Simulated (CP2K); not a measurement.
# CH5FSiTe (SMILES F[SiH2]C[TeH]): GFN2-xTB

Aim: the vertical electron affinity of CH5FSiTe at GFN2-xTB, from 2 runs. 

Program for the calculation: CP2K 2026.2.

3 further runs of the same task are left out: 2 that didn't finish, 1 set aside as unsound or not needed.

### 1 The structure to begin with

CH5FSiTe has 9 atoms, charge 0, and is taken as a singlet. SMILES: `F[SiH2]C[TeH]`. Geometry: a GFN2-xTB relaxation, a rough one for these elements and not checked as a minimum. This is one conformer, not always the lowest.

Bond lengths: F1–Si2 1.612 Å, Si2–C3 1.885 Å, C3–Te4 2.175 Å, Si2–H5 1.454 Å, Si2–H6 1.456 Å, C3–H7 1.085 Å, C3–H8 1.084 Å, Te4–H9 1.639 Å. Some angles: F1–Si2–C3 106.7°, Si2–C3–Te4 112.1°, F1–Si2–H5 104.9°, F1–Si2–H6 104.6°, C3–Si2–H5 112.2°, C3–Si2–H6 112.1°, Si2–C3–H7 112.1°, Si2–C3–H8 111.2°, Te4–C3–H7 108.4°, Te4–C3–H8 105.1°.

### 2 Energy and forces at GFN2-xTB

job.inp

```
&GLOBAL
  PROJECT job
  RUN_TYPE ENERGY_FORCE
  PRINT_LEVEL MEDIUM
&END GLOBAL

&FORCE_EVAL
  METHOD Quickstep
  &DFT
    CHARGE 0
    MULTIPLICITY 1
    &QS
      METHOD XTB
      EPS_DEFAULT 1.0E-10
      &XTB
        GFN_TYPE TBLITE
        &TBLITE
          METHOD GFN2
        &END TBLITE
        CHECK_ATOMIC_CHARGES F
      &END XTB
    &END QS
    &POISSON
      PERIODIC NONE
      POISSON_SOLVER ANALYTIC
    &END POISSON
    # SCF settings
    &SCF
      SCF_GUESS ATOMIC
      EPS_SCF 1.0E-06
      MAX_SCF 150
      ADDED_MOS 8
      &DIAGONALIZATION
        ALGORITHM STANDARD
      &END DIAGONALIZATION
      &MIXING
        METHOD DIRECT_P_MIXING
        ALPHA 0.4
      &END MIXING
      &SMEAR ON
        METHOD FERMI_DIRAC
        ELECTRONIC_TEMPERATURE [K] 300
      &END SMEAR
    &END SCF
    &PRINT
      &MOMENTS
        PERIODIC F
        REFERENCE COM
        MAX_MOMENT 1
      &END MOMENTS
      &MO ON
        ENERGIES T
        OCCUPATION_NUMBERS T
        NDIGITS 6
        &EACH
          QS_SCF 0
        &END EACH
        ADD_LAST NUMERIC
      &END MO
      &HIRSHFELD OFF
      &END HIRSHFELD
    &END PRINT
  &END DFT
  &SUBSYS
    &CELL
      ABC [angstrom] 13.1 14.4 12.3
      PERIODIC NONE
    &END CELL
    &COORD
      F      4.977990     7.779180     7.288115
      Si     6.133760     8.246500     6.266875
      C      7.352730     6.815070     6.136265
      Te     6.395770     4.983170     5.460165
      H      5.444400     8.497560     5.011885
      H      6.729300     9.416830     6.895775
      H      7.849110     6.614770     7.080075
      H      8.122010     7.021020     5.400555
      H      5.297560     5.018200     6.676865
    &END COORD
  &END SUBSYS
  # extra output
  &PRINT
    &FORCES ON
    &END FORCES
  &END PRINT
&END FORCE_EVAL
```

Started as:

```sh
$ OMP_NUM_THREADS=1 cp2k.psmp job.inp > job.out
```

Output:

```text
CP2K| version string:                                       CP2K version 2026.2
 CP2K| Input file name                                                   job.inp

 GLOBAL| Basis set file name                                           BASIS_SET
 GLOBAL| Potential file name                                           POTENTIAL
 GLOBAL| Coordinate file name                                      __STD_INPUT__
 GLOBAL| Method name                                                        CP2K
 GLOBAL| Project name                                                        job
 GLOBAL| Run type                                                   ENERGY_FORCE
 GLOBAL| FFT library                                                       FFTW3
 GLOBAL| Diagonalization library                                       ScaLAPACK
 GLOBAL| Global print level                                               MEDIUM
 GLOBAL| Total number of message passing processes                             1
 GLOBAL| Number of threads for this process                                    1
 GLOBAL| CPU model name                                                  UNKNOWN

 CELL| Volume [angstrom^3]:                                          2320.272000
 CELL| Vector a [angstrom]:      13.100     0.000     0.000   |a| =    13.100000
 CELL| Vector b [angstrom]:       0.000    14.400     0.000   |b| =    14.400000
 CELL| Vector c [angstrom]:       0.000     0.000    12.300   |c| =    12.300000
 CELL| Angle (b,c), alpha [degree]:                                    90.000000
 CELL| Angle (a,c), beta  [degree]:                                    90.000000
 CELL| Angle (a,b), gamma [degree]:                                    90.000000
 CELL| Numerically orthorhombic:                                             YES
 CELL| Periodicity                                                          NONE

 GENERATE|  Preliminary Number of Bonds generated:                             0
 GENERATE|  Achieved consistency in connectivity generation.

                  #####   #####        #     #   #     #       #
                 #     # #     #      #    ##### #     #   # #####  ####
                 #     # #           #       #   ###   #       #   #    #
                 #     #  #####     #        #   #  #  #   #   #   ######
                 #   # #       #   #         #   #   # #   #   #   #
                 #    #  #     #  #          #   #  #  # # #   #    #   #
                  #### #  #####  #           #   ###   ##  #   #     ###

                                   GFN2-xTB
                                 Version 0.0

 xTB| Parameter file                                             xTB1_parameters
 xTB| Basis expansion STO-NG                                                   6
 xTB| Basis expansion STO-NG for Hydrogen                                      4
 xTB| Repulsive pair potential accuracy                               0.1000E-09
 xTB| Repulsive enhancement factor                                      0.000000
 xTB| Halogen interaction potential                                            T
 xTB| Halogen interaction potential cutoff radius                         20.000
 xTB| Nonbonded interactions                                                   F
 xTB| vdW potential type:                                              DFTD3(BJ)
 xTB| D3 Dispersion: Parameter                                         dftd3.dat
 xTB| Huckel constants ks kp kd                        1.850     2.250     2.000
 xTB| Huckel constants ksp k2sh                                  2.080     2.850
 xTB| Mataga-Nishimoto exponent                                            2.000
 xTB| Repulsion potential exponent                                         1.500
 xTB| Coordination number scaling kcn(s) kcn(p) kc     0.006    -0.003    -0.005
 xTB| Electronegativity scaling                                           -0.007
 xTB| Halogen potential scaling kxr kx2                          1.300     0.440
 xTB| SCC mixer:                                                       AUTO
 xTB| tblite accuracy:                                                 1.000E+00
 xTB| tblite SCC mixer damping:                                            0.400
 xTB| tblite SCC mixer iterations:                                           250
 xTB| tblite SCC mixer memory:                                               250
 xTB| tblite SCC mixer solver:                                         GVD
 xTB| tblite SCC mixer omega0:                                         1.000E-02
 xTB| tblite SCC mixer min weight:                                     1.000E+00
 xTB| tblite SCC mixer max weight:                                     1.000E+05
 xTB| tblite SCC mixer weight factor:                                  1.000E-02

 ATOMIC KIND INFORMATION

  1. Atomic kind: F                                     Number of atoms:       1

     Orbital Basis Set                                                 F _STO-4G

       Number of orbital shell sets:                                           2
       Number of orbital shells:                                               2
       Number of primitive Cartesian functions:                                8
       Number of Cartesian basis functions:                                    4
       Number of spherical basis functions:                                    4
       Norm type:                                                              3

     AE Potential information for                                       Fluorine
       Gaussian exponent of the core charge distribution:               3.858025
       Electronic configuration (s p d ...):                       2   5   0   0

[... 129 lines left out ...]
 SCF WAVEFUNCTION OPTIMIZATION

  Step     Update method      Time    Convergence         Total energy    Change
  ------------------------------------------------------------------------------
     1 TBLite/Diag 0.40E+00    0.0     1.01984671       -10.8351148565 -1.08E+01
     2 TBLite/Diag 0.40E+00    0.0     1.35657658        -6.0576550543  4.78E+00
     3 TBLite/Diag 0.40E+00    0.0     1.76357736       -10.5904939038 -4.53E+00
     4 TBLite/Diag 0.40E+00    0.0     0.91817625       -14.1604558840 -3.57E+00
     5 TBLite/Diag 0.40E+00    0.0     0.10745688       -14.2557489634 -9.53E-02
     6 TBLite/Diag 0.40E+00    0.0     0.05659135       -14.2708755005 -1.51E-02
     7 TBLite/Diag 0.40E+00    0.0     0.01511697       -14.2697895313  1.09E-03
     8 TBLite/Diag 0.40E+00    0.0     0.01286382       -14.2723796645 -2.59E-03
     9 TBLite/Diag 0.40E+00    0.0     0.06059378       -14.2787394665 -6.36E-03
    10 TBLite/Diag 0.40E+00    0.0     0.02530526       -14.2824255317 -3.69E-03
    11 TBLite/Diag 0.40E+00    0.0     0.01897469       -14.2831735313 -7.48E-04
    12 TBLite/Diag 0.40E+00    0.0     0.01410511       -14.2835908525 -4.17E-04
    13 TBLite/Diag 0.40E+00    0.0     0.00288838       -14.2836400319 -4.92E-05
    14 TBLite/Diag 0.40E+00    0.0     0.00401949       -14.2836816544 -4.16E-05
    15 TBLite/Diag 0.40E+00    0.0     0.00151584       -14.2836883543 -6.70E-06
    16 TBLite/Diag 0.40E+00    0.0     0.00024659       -14.2836885425 -1.88E-07
    17 TBLite/Diag 0.40E+00    0.0     0.00019960       -14.2836885536 -1.11E-08
    18 TBLite/Diag 0.40E+00    0.0     0.00004775       -14.2836885734 -1.98E-08
    19 TBLite/Diag 0.40E+00    0.0     0.00005141       -14.2836885777 -4.37E-09
    20 TBLite/Diag 0.40E+00    0.0     0.00001056       -14.2836885777  7.97E-11
    21 TBLite/Diag 0.40E+00    0.0     0.00000374       -14.2836885778 -9.33E-11
    22 TBLite/Diag 0.40E+00    0.0     0.00000266       -14.2836885778 -2.67E-11
    23 TBLite/Diag 0.40E+00    0.0     0.00000038       -14.2836885778 -1.09E-12

  *** SCF run converged in    23 steps ***

  Core Hamiltonian energy:                                    -14.39392496399140
  Repulsive potential energy:                                   0.08919239172461
  Electrostatic energy:                                         0.02711784106835
  Self-consistent dispersion energy:                           -0.00607736377779
  Non-self consistent dispersion energy:                        0.00000351719075
  Correction for halogen bonding:                               0.00000000000000
  Electronic entropic energy:                                  -0.00000000000000
  Fermi energy:                                                -0.24308380652437

  Total energy:                                               -14.28368857778548
  Total energy (extrapolated to T->0):                        -14.28368857778548

 MULLIKEN POPULATION ANALYSIS

  # Atom   Element   Kind        Atomic population                    Net charge
       1     F          1                 7.281111                     -0.281111
       2     Si         2                 3.465101                      0.534899
       3     C          3                 4.177546                     -0.177546
[... 5 lines of this table left out ...]
       9     H          5                 0.966192                      0.033808
 # Total charge                          26.000000                     -0.000000

 TB_DIPOLE| Dipole type                                             non-periodic
 TB_DIPOLE| Ref. Point [Bohr]      11.87607207      11.17630743      11.00123113
 TB_DIPOLE| Moment [a.u.]           0.25803895       0.09008481      -0.40061084
 TB_DIPOLE| Moment [Debye]          0.65586952       0.22897272      -1.01825109
 TB_DIPOLE| Derivative [a.u.]       0.00000000       0.00000000       0.00000000

 MO| EIGENVALUES AND OCCUPATION NUMBERS
 MO|
 MO|  Index      Eigenvalue [a.u.]        Eigenvalue [eV]             Occupation
 MO|      1              -0.846629             -23.037945               2.000000
 MO|      2              -0.815880             -22.201225               2.000000
 MO|      3              -0.679439             -18.488482               2.000000
[... 27 lines of this table left out ...]
 MO|     31               0.896345              24.390785               0.000000
 MO| Sum:                                                              26.000000
 MO| E(Fermi):           -0.243084 a.u.         -6.614647 eV
 MO| Band gap:            0.141984 a.u.          3.863585 eV

 ENERGY| Total FORCE_EVAL ( QS ) energy [hartree]            -14.283688577785476

 FORCES| Atomic forces [hartree/bohr]
 FORCES|   Atom     x               y               z               |f|
 FORCES|      1  1.13836525E-04  1.06236499E-05 -6.36402196E-05   1.30849891E-04
 FORCES|      2 -7.13233677E-05  1.03461668E-04  8.08395560E-05   1.49420124E-04
 FORCES|      3 -3.63710613E-04 -1.89208780E-05 -1.08037312E-04   3.79888760E-04
[... 6 lines of this table left out ...]
 FORCES| Sum    -1.76128643E-16 -2.45300742E-18 -5.72729798E-17
 FORCES| Total atomic force                                       1.85222867E-16

 MEMORY| Estimated peak process memory [MiB]                                 140

 -------------------------------------------------------------------------------
 ----                             MULTIGRID INFO                            ----
 -------------------------------------------------------------------------------
 total grid count     :          1722              cutoff [a.u.]            1.00

 -------------------------------------------------------------------------------
 -                                                                             -
 -                                T I M I N G                                  -
 -                                                                             -
 -------------------------------------------------------------------------------
 SUBROUTINE                       CALLS  ASD         SELF TIME        TOTAL TIME
                                MAXIMUM       AVERAGE  MAXIMUM  AVERAGE  MAXIMUM
 CP2K                                 1  1.0    0.004    0.004    0.096    0.096
 qs_forces                            1  2.0    0.000    0.000    0.084    0.084
 qs_energies                          1  3.0    0.000    0.000    0.079    0.079
 scf_env_do_scf                       1  4.0    0.000    0.000    0.073    0.073
 scf_env_do_scf_inner_loop           23  5.0    0.009    0.009    0.073    0.073
 qs_scf_new_mos                      23  6.0    0.000    0.000    0.047    0.047
 cp_dbcsr_plus_fm_fm_t               25  7.9    0.000    0.000    0.026    0.026
 calculate_dm_sparse                 24  7.0    0.000    0.000    0.026    0.026
 dbcsr_multiply_generic              25  8.9    0.001    0.001    0.019    0.019
 rebuild_ks_matrix                   24  6.9    0.000    0.000    0.013    0.013
 build_tblite_ks_matrix              24  7.9    0.012    0.012    0.012    0.012
 qs_ks_update_qs_env                 23  6.0    0.000    0.000    0.012    0.012
 copy_dbcsr_to_fm                    47  7.4    0.001    0.001    0.010    0.010
 make_m2s                            50  9.9    0.001    0.001    0.009    0.009
 dbcsr_complete_redistribute         97  9.2    0.005    0.005    0.009    0.009
 -------------------------------------------------------------------------------

 -------------------------------------------------------------------------------
```

Wall time 0.52 s (1 thread of Arm Neoverse N1, shared host); peak memory 0.14 GiB.

(Part 1 of 2 ends here.)
